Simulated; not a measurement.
# 12 H2 in a periodic box: molecular dynamics

The plan is to see how the packed molecules move, order and perhaps react. The start is relaxed first. Runs: 300 steps of 0.5 fs under a Langevin thermostat at 700 K; 400 steps of 0.5 fs under a Nosé-Hoover thermostat at 700 K. The molecules were packed at random to 0.101 g/cm³.

Program: an electronic-structure code. Level of theory: DFT PBE+D3(BJ), plane waves, PAW, scalar-relativistic, no spin polarisation. These are calculated values, not measurements.

### Step 1. The structure to begin with

The cell holds 24 atoms (H24): a = 7.343 Å, b = 7.343 Å, c = 7.343 Å, α = 90.00°, β = 90.00°, γ = 90.00°.

As a file:

```cif
data_structure
_symmetry_space_group_name_H-M 'P 1'
_symmetry_Int_Tables_number 1
_cell_length_a 7.3434
_cell_length_b 7.3434
_cell_length_c 7.3434
_cell_angle_alpha 90.000
_cell_angle_beta 90.000
_cell_angle_gamma 90.000
_cell_volume 396.00
loop_
_atom_site_label
_atom_site_type_symbol
_atom_site_fract_x
_atom_site_fract_y
_atom_site_fract_z
_atom_site_occupancy
H1 H 0.33123 0.59876 0.45175 1
H2 H 0.23902 0.55916 0.44917 1
H3 H 0.66370 0.21291 0.54348 1
H4 H 0.66704 0.21638 0.44321 1
H5 H 0.26402 0.13134 0.73322 1
H6 H 0.26488 0.11478 0.63421 1
H7 H 0.90268 0.58652 0.63795 1
H8 H 0.94595 0.65199 0.70055 1
H9 H 0.90836 0.80401 0.05849 1
H10 H 0.89216 0.77012 0.96540 1
H11 H 0.34806 0.53772 0.72954 1
H12 H 0.35346 0.44192 0.70003 1
H13 H 0.16520 0.60407 0.93058 1
H14 H 0.14815 0.65372 0.84502 1
H15 H 0.10867 0.76449 0.55955 1
H16 H 0.03561 0.83329 0.55698 1
H17 H 0.95711 0.06832 0.49205 1
H18 H 0.92533 0.10832 0.57847 1
H19 H 0.65151 0.66681 0.59062 1
H20 H 0.70710 0.69223 0.51100 1
H21 H 0.87015 0.15092 0.14728 1
H22 H 0.94012 0.20754 0.19172 1
H23 H 0.95637 0.37318 0.89827 1
H24 H 0.89999 0.34755 0.81927 1
```

### Step 2. Relaxing the start

The input, input.yaml:

```yaml
crystal:
  lattice:
    - [7.34342, 0.0, 0.0]
    - [0.0, 7.34342, 0.0]
    - [0.0, 0.0, 7.34342]
  atoms:
    - { symbol: H, position: [0.3312279, 0.5987643, 0.4517467] }
    - { symbol: H, position: [0.2390229, 0.5591584, 0.4491655] }
    - { symbol: H, position: [0.6637032, 0.2129061, 0.543482] }
    - { symbol: H, position: [0.6670387, 0.216378, 0.4432129] }
    - { symbol: H, position: [0.2640231, 0.1313423, 0.7332189] }
    - { symbol: H, position: [0.2648779, 0.1147752, 0.6342145] }
    - { symbol: H, position: [0.9026829, 0.5865194, 0.6379515] }
    - { symbol: H, position: [0.9459497, 0.6519867, 0.7005541] }
    - { symbol: H, position: [0.9083561, 0.8040109, 0.0584903] }
    - { symbol: H, position: [0.8921638, 0.7701185, -0.034602] }
    - { symbol: H, position: [0.3480637, 0.5377207, 0.7295371] }
    - { symbol: H, position: [0.3534604, 0.4419241, 0.7000252] }
    - { symbol: H, position: [0.1652, 0.6040662, 0.9305812] }
    - { symbol: H, position: [0.1481531, 0.6537171, 0.8450169] }
    - { symbol: H, position: [0.1086734, 0.7644922, 0.5595537] }
    - { symbol: H, position: [0.0356127, 0.833286, 0.556985] }
    - { symbol: H, position: [0.9571051, 0.0683246, 0.4920504] }
    - { symbol: H, position: [0.9253313, 0.1083184, 0.5784678] }
    - { symbol: H, position: [0.6515121, 0.6668113, 0.5906224] }
    - { symbol: H, position: [0.7071021, 0.6922338, 0.5109951] }
    - { symbol: H, position: [0.8701475, 0.1509217, 0.1472791] }
    - { symbol: H, position: [0.9401188, 0.2075429, 0.1917214] }
    - { symbol: H, position: [0.9563695, 0.3731833, 0.8982675] }
    - { symbol: H, position: [0.8999883, 0.347548, 0.8192671] }
basis:
  ecutwfc: 420.0
kpoints:
  mp_grid: { grid: [1, 1, 1] }
hamiltonian:
  xc: pbe
  dispersion: d3bj
scf:
  occupations: { method: fermi_dirac, width: 0.02 }
  lower_state_search: "off"
relax:
  f_tol: 0.3
  max_steps: 15
  adjacent_minimum: "off"
output:
  write_density: true
  write_potential: true
  elf: true
  volumetric_format: npy
```

On the command line:

```console
dft run input.yaml --threads 1 --pin off --max-ram 3072MiB --backend cpu --events-out ev --progress --plain --runs-dir out
```

Output, cut to the lines that bear on the results:

```text
Warning: RAYON_NUM_THREADS=1 ignored (pool sized by the plan → 1); use --threads N
[...]
Pseudopotentials: kind: paw
Pseudopotential: H, paw, valence charge 1, recommended cutoff 420 eV (normal), H.paw
Functional definition: PBE
[...]
Crystal: 24 atoms, lattice volume = 396.000 Å³
Basis set: ecut = 420 eV, 7809 PW (Γ), exchange–correlation on 100×100×100 points (8 copies of the dense FFT grid, shifted against one another)
Bands: 36, of which v1, the nominal top of the filled ones, is band 12 counted from 1 (11 counted from 0)
Symmetry: 1 space group operations
Space group: P1 (ITA 1), of the structure as read, at distance tolerance 7.3e-5 Å
k-points: 1
[...]
SCF iter   1: F=—  HF=-379.941397 eV  |F-HF|=—  |Δ(HF+E_count)|=         —  Δρ=2.32e-3  dr2=2.60e-2  ethr=1.77e-3  ⟨swp⟩=6.0  Hψ=198  notcnv=0  defer=11
[...]
relax step   1: F+E_penalty+E_count = -379.95539264 eV  Δ(F+E_penalty+E_count) = +0.000e0 eV  max|allowed force component| = 4.977e-1 eV/Å  Δτ_max = 0.0000 Å  (6 SCF iters, dr2 threshold 1.00e-4 eV, accepted)
[...]
relax step   3: F+E_penalty+E_count = -380.72836818 eV  Δ(F+E_penalty+E_count) = -2.980e-1 eV  max|allowed force component| = 2.969e-1 eV/Å  Δτ_max = 0.1697 Å  (7 SCF iters, accepted)
[...]
relax step   4: F+E_penalty+E_count = -380.92613511 eV  Δ(F+E_penalty+E_count) = -1.978e-1 eV  max|allowed force component| = 5.801e-1 eV/Å  Δτ_max = 0.1946 Å  (7 SCF iters, accepted)
SCF iter   1: F=—  HF=-381.269898 eV  |F-HF|=—  |Δ(HF+E_count)|=         —  Δρ=2.18e-2  dr2=9.66e-1  ethr=3.10e-3  ⟨swp⟩=4.0  Hψ=136  notcnv=0  defer=8
[...]
```

### Step 3. More of the same log: start relaxed

Output, continued:

```text
SCF iter   2: F=—  HF=-381.087921 eV  |F-HF|=—  |Δ(HF+E_count)|=   1.82e-1  Δρ=9.85e-3  dr2=1.79e-1  ethr=3.10e-3  ⟨swp⟩=1.0  Hψ=44  notcnv=0  defer=13
SCF iter   3: F=—  HF=-381.064797 eV  |F-HF|=—  |Δ(HF+E_count)|=   2.31e-2  Δρ=9.10e-4  dr2=1.78e-3  ethr=7.46e-4  ⟨swp⟩=3.0  Hψ=38  notcnv=0  defer=17
SCF iter   4: F=—  HF=-381.064973 eV  |F-HF|=—  |Δ(HF+E_count)|=   1.76e-4  Δρ=1.99e-4  dr2=1.75e-4  ethr=7.42e-6  ⟨swp⟩=3.0  Hψ=54  notcnv=0  defer=17
SCF iter   5: F=-381.065003 eV  HF=-381.065004 eV  |F-HF|=1.09e-6  |Δ(HF+E_count)|=   3.10e-5  Δρ=3.12e-5  dr2=3.23e-6  ethr=4.17e-7  ⟨swp⟩=8.0  Hψ=137  notcnv=0
SCF 5 converged in 5 iterations: F = -381.065003 eV  dr2 = 3.23e-6
relax step   5: F+E_penalty+E_count = -381.06500255 eV  Δ(F+E_penalty+E_count) = -1.389e-1 eV  max|allowed force component| = 4.301e-1 eV/Å  Δτ_max = 0.2000 Å  (5 SCF iters, dr2 threshold 1.00e-4 eV, accepted)
SCF iter   1: F=—  HF=-381.390602 eV  |F-HF|=—  |Δ(HF+E_count)|=         —  Δρ=2.22e-2  dr2=1.02e0  ethr=3.10e-3  ⟨swp⟩=4.0  Hψ=137  notcnv=0  defer=7
preconditioner: auto → Resta (q_TF=auto, 1.710 Å⁻¹)  ε∞=1.5  [insulator: Δε(μ)=8.816 eV  Ē_g=12.533 eV  σ=0.020 eV  W_gap=1.00  n_scr=26 (ndim 8)  ℏωp=9.1 eV  f_vac=0.271  D(μ)=0.00/eV (n_scr^D=0)  ε∞_Penn≈1.5]
SCF iter   2: F=—  HF=-381.183510 eV  |F-HF|=—  |Δ(HF+E_count)|=   2.07e-1  Δρ=9.72e-3  dr2=1.76e-1  ethr=3.10e-3  ⟨swp⟩=1.0  Hψ=44  notcnv=0  defer=16
SCF iter   3: F=—  HF=-381.158552 eV  |F-HF|=—  |Δ(HF+E_count)|=   2.50e-2  Δρ=9.95e-4  dr2=1.88e-3  ethr=7.34e-4  ⟨swp⟩=3.0  Hψ=38  notcnv=0  defer=17
SCF iter   4: F=—  HF=-381.158922 eV  |F-HF|=—  |Δ(HF+E_count)|=   3.70e-4  Δρ=1.84e-4  dr2=1.54e-4  ethr=7.84e-6  ⟨swp⟩=3.0  Hψ=54  notcnv=0  defer=17
SCF iter   5: F=-381.158956 eV  HF=-381.158956 eV  |F-HF|=1.20e-7  |Δ(HF+E_count)|=   3.42e-5  Δρ=1.79e-5  dr2=1.60e-6  ethr=4.17e-7  ⟨swp⟩=8.0  Hψ=135  notcnv=0
SCF 6 converged in 5 iterations: F = -381.158956 eV  dr2 = 1.60e-6
relax step   6: F+E_penalty+E_count = -381.15895569 eV  Δ(F+E_penalty+E_count) = -9.395e-2 eV  max|allowed force component| = 7.718e-2 eV/Å  Δτ_max = 0.2000 Å  (5 SCF iters, dr2 threshold 1.00e-4 eV, accepted)
iter 1 solved again at ethr=6.75e-9 eV; its pass at ethr=3.10e-3 eV (dr2=1.62e-6 eV) is discarded
SCF iter   1: F=—  HF=-381.158962 eV  |F-HF|=—  |Δ(HF+E_count)|=         —  Δρ=1.80e-5  dr2=1.62e-6  ethr=6.75e-9  ⟨swp⟩=1.0  Hψ=96  notcnv=0  defer=17
preconditioner: auto → Resta (q_TF=auto, 1.710 Å⁻¹)  ε∞=1.5  [insulator: Δε(μ)=8.806 eV  Ē_g=12.510 eV  σ=0.020 eV  W_gap=1.00  n_scr=26 (ndim 8)  ℏωp=9.1 eV  f_vac=0.274  D(μ)=0.00/eV (n_scr^D=0)  ε∞_Penn≈1.5]
SCF iter   2: F=—  HF=-381.158956 eV  |F-HF|=—  |Δ(HF+E_count)|=   6.37e-6  Δρ=7.50e-6  dr2=3.92e-7  ethr=6.75e-9  ⟨swp⟩=2.0  Hψ=31  notcnv=0  defer=17
SCF iter   3: F=-381.158956 eV  HF=-381.158956 eV  |F-HF|=7.53e-9  |Δ(HF+E_count)|=   1.14e-7  Δρ=1.19e-6  dr2=1.53e-8  ethr=4.17e-10  ⟨swp⟩=8.0  Hψ=114  notcnv=0
SCF 7 converged in 3 iterations: F = -381.158956 eV  dr2 = 1.53e-8
relax step   7: F+E_penalty+E_count = -381.15895593 eV  Δ(F+E_penalty+E_count) = -2.406e-7 eV  max|allowed force component| = 7.702e-2 eV/Å  Δτ_max = 0.0000 Å  (3 SCF iters, accepted)
NSCF: frozen V_eff on 1 k-points
the band table was solved once a step of the walk had ended and its energy, with any forces and stress, was formed, with the checks that follow a solve (301 applications of the Hamiltonian). They found nothing against the state; the energy, forces and stress were not computed again (output.eigenvalues in the input reference)
WARN: The input density's exchange-correlation potential varies sharply where the density is thin. Do not read a vacuum level from v_tot or v_xc, or from such a field of the output density. On a cell that repeats whose density bears no net charge and no dipole along the vacuum's axis use v_es (v_loc + v_h of the components); under efield.dipole_correction with no amplitude use v_es + v_field, which holds any external_charges[].barrier, or the levels of the report's work_function block, which leave it out; under a non-zero efield.amplitude the vacuum is tilted and has no level; on a cell that repeats and bears such a dipole with no correction it is tilted too, and efield.dipole_correction with no amplitude gives each side of its ramp a level where efield: is served; in a cell that repeats whose density bears a net charge (total_charge, or a fill off its count) it is curved and has none; of a slab under crystal.periodic whose density bears no net charge use v_es, which has a level on each side, short of where the two are joined; of another it falls or rises all the way out and has none; of a slab beside external_charges read slab_vacuum_level instead, which it has where they leave it neutral. The grid or the basis barely resolves most such structure, and the values can differ between equally converged runs; as a rule a tighter scf.convergence.dr2_threshold does not remove it. Where the density itself ripples (under the LDA too) a higher basis.ecutwfc lessens it. The files hold the spikes' plane waves up to the density's cutoff. Files: v_tot and the like, and their columns of v_z.tsv (output.write_potential); v_xc and the like, and their columns of v_comp_z.tsv (output.write_potential_components); where files of the output density stand in their place, no point of their own thin density is over the threshold below, and this is of outcome.potential() and, of a run that writes arrays (npy), the arrays of these names. Measured: with its Gaussian average of σ = 0.25 Å subtracted twice, the exchange-correlation potential is over 0.1 eV at 6023 of the grid points where the equally averaged density (valence and model cores) is under 1e-3 e/Å³, and 1.98 eV at the most among them, at an averaged density of 2.0e-4 e/Å³. See output.write_potential in the manual, Limitations
SCF converged after 3 iterations
Free energy (F): -381.158956 eV
Harris-Foulkes:  -381.158956 eV  (|F-HF|=7.53e-9)
Internal energy: -381.158956 eV  (E = F + TS)
E sigma→0 (E₀):  -381.158956 eV
Fermi energy:    -4.011842 eV
--- Per-component energies (eV) ---
  E_band       = -221.486973
  E_kinetic    = 323.348147
  E_local      = -668.735485  (includes V_loc(G=0)·N_el)
  E_nonlocal   = 40.641262
  E_hartree    = 186.049657
  E_xc         = -211.571363
  E_vxc        = -271.833902  (∫ρ·V_xc dr)
  E_paw        = -13.719044  (= ΣΔE_a)
  E_vpaw       = -16.975295  (= ΣTr[D̂ρ^β])
  E_aug_tail   = -0.030190  (compensation charges beyond the density's cutoff)
  E_ewald      = -36.810392
  E_disp       = -0.331549  (pairwise vdW)
  E_smearing   = -0.000000  (= −TS)
  E_closure    = 0.000000  (closes the sum)
  Σ components = -381.158956   (vs F -381.158956, Δ=0.00e0)
--- Forces (eV/Å), atoms counted from 1 ---
  atom   1  H     -0.02528583    -0.04291524    -0.02185513
  atom   2  H      0.01422480    -0.01157396    -0.01049798
  atom   3  H      0.00563323    -0.00991283    -0.06469284
  atom   4  H     -0.00034399    -0.00250168     0.03346206
  atom   5  H      0.00406107    -0.01601633    -0.03156080
  atom   6  H      0.00635211    -0.00718815     0.07701563
  atom   7  H     -0.04550082    -0.04369073    -0.03485582
  atom   8  H      0.01896349     0.00500055     0.01186773
  atom   9  H     -0.01736210    -0.01931335    -0.04393932
  atom  10  H     -0.01307537     0.01758319     0.04247220
  atom  11  H      0.02187812    -0.01006068     0.01265120
  atom  12  H      0.01522257     0.03146379    -0.00593468
  atom  13  H     -0.00121269     0.01920150     0.00930687
  atom  14  H     -0.00155042     0.01382689     0.02757193
  atom  15  H     -0.02476536     0.04425620    -0.02162531
  atom  16  H      0.06927585    -0.02809584    -0.00041453
  atom  17  H     -0.03601738     0.02489995     0.00630854
  atom  18  H      0.02920067     0.01066168     0.03052540
  atom  19  H      0.01942841     0.02504022    -0.04589469
  atom  20  H     -0.03333415     0.01519925     0.02512623
  atom  21  H      0.04748747     0.03633180     0.00369975
  atom  22  H     -0.03388312    -0.03049658    -0.00175553
  atom  23  H     -0.03176344    -0.03039974    -0.01192274
  atom  24  H      0.01238854     0.00867866     0.01492409
  max |Σ_I F_I| component: 2.17e-5 eV/Å
--- Band table (eV) ---
  k-point 0: bands = ["-10.5863", "-9.9261", "-9.5634", "-9.4755", "-9.3187", "-9.2135", "-9.1385", "-8.9512", "-8.8520", "-8.6975", "-8.6060", "-8.4148", "0.3911", "0.7172", "1.0753", "1.1646", "1.4029", "1.6893", "1.7882", "2.0864", "2.2750", "2.4470", "2.7356", "3.1575", "3.2121", "3.5481", "3.9033", "4.0366", "4.2628", "4.4735", "5.0975", "5.1884", "5.5406", "5.8762", "6.1464", "6.4697"]
--- Relaxed structure (7 steps of the walk, 7 accepted, 0 SCFs on fresh bases) ---
  F+E_penalty+E_count = -381.15895593 eV   max|allowed force component| = 7.702e-2 eV/Å
  atoms:
    - { symbol: H, position: [0.33403950119829856, 0.5470776469953291, 0.3532051569872634] }
    - { symbol: H, position: [0.23974652366877983, 0.5073195780642321, 0.35244992384508506] }
    - { symbol: H, position: [0.5812743824444075, 0.23354444549573453, 0.5199815497675689] }
    - { symbol: H, position: [0.5921088194422597, 0.23858798053735075, 0.41837836075310725] }
    - { symbol: H, position: [0.30210841150895523, 0.11986690356668087, 0.7670293544459785] }
    - { symbol: H, position: [0.30423023144506356, 0.10042990330594573, 0.666576245588414] }
    - { symbol: H, position: [0.8980246369267093, 0.5421079969284021, 0.617330668779464] }
    - { symbol: H, position: [0.9455312221860159, 0.6093333296501181, 0.6772935138285979] }
    - { symbol: H, position: [0.8425235259429743, 0.8265602492174942, 0.07903265885724738] }
    - { symbol: H, position: [0.8212381604252825, 0.7895158182764702, -0.013973898868095401] }
    - { symbol: H, position: [0.42540509852538283, 0.5137021228766661, 0.7668761891636027] }
    - { symbol: H, position: [0.4290925860443815, 0.4194335210221202, 0.7277930220821666] }
    - { symbol: H, position: [0.20137472018519179, 0.6362357114562378, 0.9962195768943916] }
    - { symbol: H, position: [0.18396223992976574, 0.68603459366593, 0.9087144011808981] }
    - { symbol: H, position: [0.17784099754559168, 0.7928806210790494, 0.5161881036114248] }
    - { symbol: H, position: [0.10426619615180276, 0.8631919166947686, 0.5265069347329085] }
    - { symbol: H, position: [0.9659297744436138, 0.12514996490755584, 0.5065053748145971] }
    - { symbol: H, position: [0.9415667527288143, 0.16495774405237468, 0.5974406394717924] }
    - { symbol: H, position: [0.5763060478294268, 0.7152634279660982, 0.5402234745433047] }
    - { symbol: H, position: [0.6292984768153262, 0.7475874549638561, 0.4588725422786968] }
    - { symbol: H, position: [0.8730356171679144, 0.14147819035034032, 0.18331756105940183] }
    - { symbol: H, position: [0.9422928046950353, 0.1971741091592797, 0.23414434875901696] }
    - { symbol: H, position: [0.9456661390512003, 0.298011627449092, 0.9255247865980721] }
    - { symbol: H, position: [0.8890213336978048, 0.28060524231887235, 0.8421738108250943] }
```

Run time: 7.8 s. Hardware: 1 thread of Arm Neoverse V2, shared host; peak memory 0.32 GiB.

Step by step:

| step | energy from step 1 (eV/cell) | largest force component (eV/Å) |
| --- | --- | --- |
| 1 | 0.0000 | 0.4977 |
| 2 | -0.4749 | 0.1992 |
| 3 | -0.7730 | 0.2969 |
| 4 | -0.9707 | 0.5801 |
| 5 | -1.1096 | 0.4301 |
| 6 | -1.2036 | 0.0772 |
| 7 | -1.2036 | 0.0770 |

Step 1 is the start. Step 7 solves the same geometry again.


### Step 4. Run 1

300 steps of 0.5 fs under a Langevin thermostat at 700 K, from the relaxed start. H is given a mass of 2.014 u.

The input, input.yaml:

```yaml
crystal:
  lattice:
    - [7.34342, 0.0, 0.0]
    - [0.0, 7.34342, 0.0]
    - [0.0, 0.0, 7.34342]
  atoms:
    - { symbol: H, position: [0.3340395, 0.54707765, 0.35320516] }
    - { symbol: H, position: [0.23974652, 0.50731958, 0.35244992] }
    - { symbol: H, position: [0.58127438, 0.23354445, 0.51998155] }
    - { symbol: H, position: [0.59210882, 0.23858798, 0.41837836] }
    - { symbol: H, position: [0.30210841, 0.1198669, 0.76702935] }
    - { symbol: H, position: [0.30423023, 0.1004299, 0.66657625] }
    - { symbol: H, position: [0.89802464, 0.542108, 0.61733067] }
    - { symbol: H, position: [0.94553122, 0.60933333, 0.67729351] }
    - { symbol: H, position: [0.84252353, 0.82656025, 0.07903266] }
    - { symbol: H, position: [0.82123816, 0.78951582, -0.0139739] }
    - { symbol: H, position: [0.4254051, 0.51370212, 0.76687619] }
    - { symbol: H, position: [0.42909259, 0.41943352, 0.72779302] }
    - { symbol: H, position: [0.20137472, 0.63623571, 0.99621958] }
    - { symbol: H, position: [0.18396224, 0.68603459, 0.9087144] }
    - { symbol: H, position: [0.177841, 0.79288062, 0.5161881] }
    - { symbol: H, position: [0.1042662, 0.86319192, 0.52650693] }
    - { symbol: H, position: [0.96592977, 0.12514996, 0.50650537] }
    - { symbol: H, position: [0.94156675, 0.16495774, 0.59744064] }
    - { symbol: H, position: [0.57630605, 0.71526343, 0.54022347] }
    - { symbol: H, position: [0.62929848, 0.74758745, 0.45887254] }
    - { symbol: H, position: [0.87303562, 0.14147819, 0.18331756] }
    - { symbol: H, position: [0.9422928, 0.19717411, 0.23414435] }
    - { symbol: H, position: [0.94566614, 0.29801163, 0.92552479] }
    - { symbol: H, position: [0.88902133, 0.28060524, 0.84217381] }
basis:
  ecutwfc: 420.0
kpoints:
  mp_grid: { grid: [1, 1, 1] }
hamiltonian:
  xc: pbe
  dispersion: d3bj
scf:
  occupations: { method: fermi_dirac, width: 0.02 }
  lower_state_search: "off"
md:
  timestep: 0.5
  n_steps: 300
  ensemble: nvt_langevin
  temperature: 700.0
  initial_velocities: maxwell_boltzmann
  seed: 635860
  friction: 0.02
  masses: [{ species: H, mass: 2.014 }]
```

On the command line:

```console
dft run input.yaml --threads 1 --pin off --max-ram 3072MiB --backend cpu --events-out ev --progress --plain --runs-dir out
```

Output, cut to the lines that bear on the results:

```text
Warning: md: disabling space-group detection — thermal motion breaks the input geometry's symmetry, so no spatial operation reduces the k-mesh or symmetrises the density; time reversal is kept, so that k and −k are solved as one point where they differ and the mesh holds both, and exact [...]
Warning: RAYON_NUM_THREADS=1 ignored (pool sized by the plan → 1); use --threads N
[...]
Pseudopotentials: kind: paw
Pseudopotential: H, paw, valence charge 1, recommended cutoff 420 eV (normal), H.paw
Functional definition: PBE
[...]
Crystal: 24 atoms, lattice volume = 396.000 Å³
[...]
Bands: 36, of which v1, the nominal top of the filled ones, is band 12 counted from 1 (11 counted from 0)
Symmetry: 1 space group operations
k-points: 1
[...]
SCF iter   1: F=—  HF=-381.154552 eV  |F-HF|=—  |Δ(HF+E_count)|=         —  Δρ=8.83e-4  dr2=4.67e-3  ethr=1.77e-3  ⟨swp⟩=6.0  Hψ=200  notcnv=0  defer=10
[...]
md step     0: t =     0.00 fs  T =   670.8 K  F+E_penalty+E_count = -381.15895593 eV  E_kin = 2.081086 eV  (6 SCF iters)
[...]
md step     5: t =     2.50 fs  T =   564.5 K  F+E_penalty+E_count = -380.80048515 eV  E_kin = 1.751162 eV  (5 SCF iters)
md step     6: t =     3.00 fs  T =   581.2 K  F+E_penalty+E_count = -380.83316695 eV  E_kin = 1.803062 eV  (5 SCF iters)
```

### Step 5. The log goes on: dynamics from the start

Output, continued, cut to the lines that bear on the results:

```text
md step     7: t =     3.50 fs  T =   637.0 K  F+E_penalty+E_count = -380.89747796 eV  E_kin = 1.976125 eV  (4 SCF iters)
[...]
md step    21: t =    10.50 fs  T =   602.5 K  F+E_penalty+E_count = -380.94127383 eV  E_kin = 1.869236 eV  (4 SCF iters)
[...]
md step    35: t =    17.50 fs  T =   655.5 K  F+E_penalty+E_count = -380.65236541 eV  E_kin = 2.033595 eV  (5 SCF iters)
[...]
  atom   3  H      0.80628977    -1.23286963     3.20892943
  atom   4  H     -0.86487790     1.19607183    -3.20699554
  atom   5  H      0.18191163    -0.01228539     0.01493340
  atom   6  H     -0.14376909     0.00640277    -0.00831285
  atom   7  H     -0.50469596    -1.27214053    -0.27352440
  atom   8  H      0.55336363     1.26770048     0.30081606
[...]
--- MD trajectory: 300 steps, t = 0.0 → 150.0 fs ---
  final state: T = 592.4 K   F+E_penalty+E_count = -380.74600153 eV   E_kin = 1.837802 eV
```

It took 3.7 min on 1 thread of Arm Neoverse V2, shared host; peak memory 0.31 GiB.

(Part 1 of 3 ends here.)
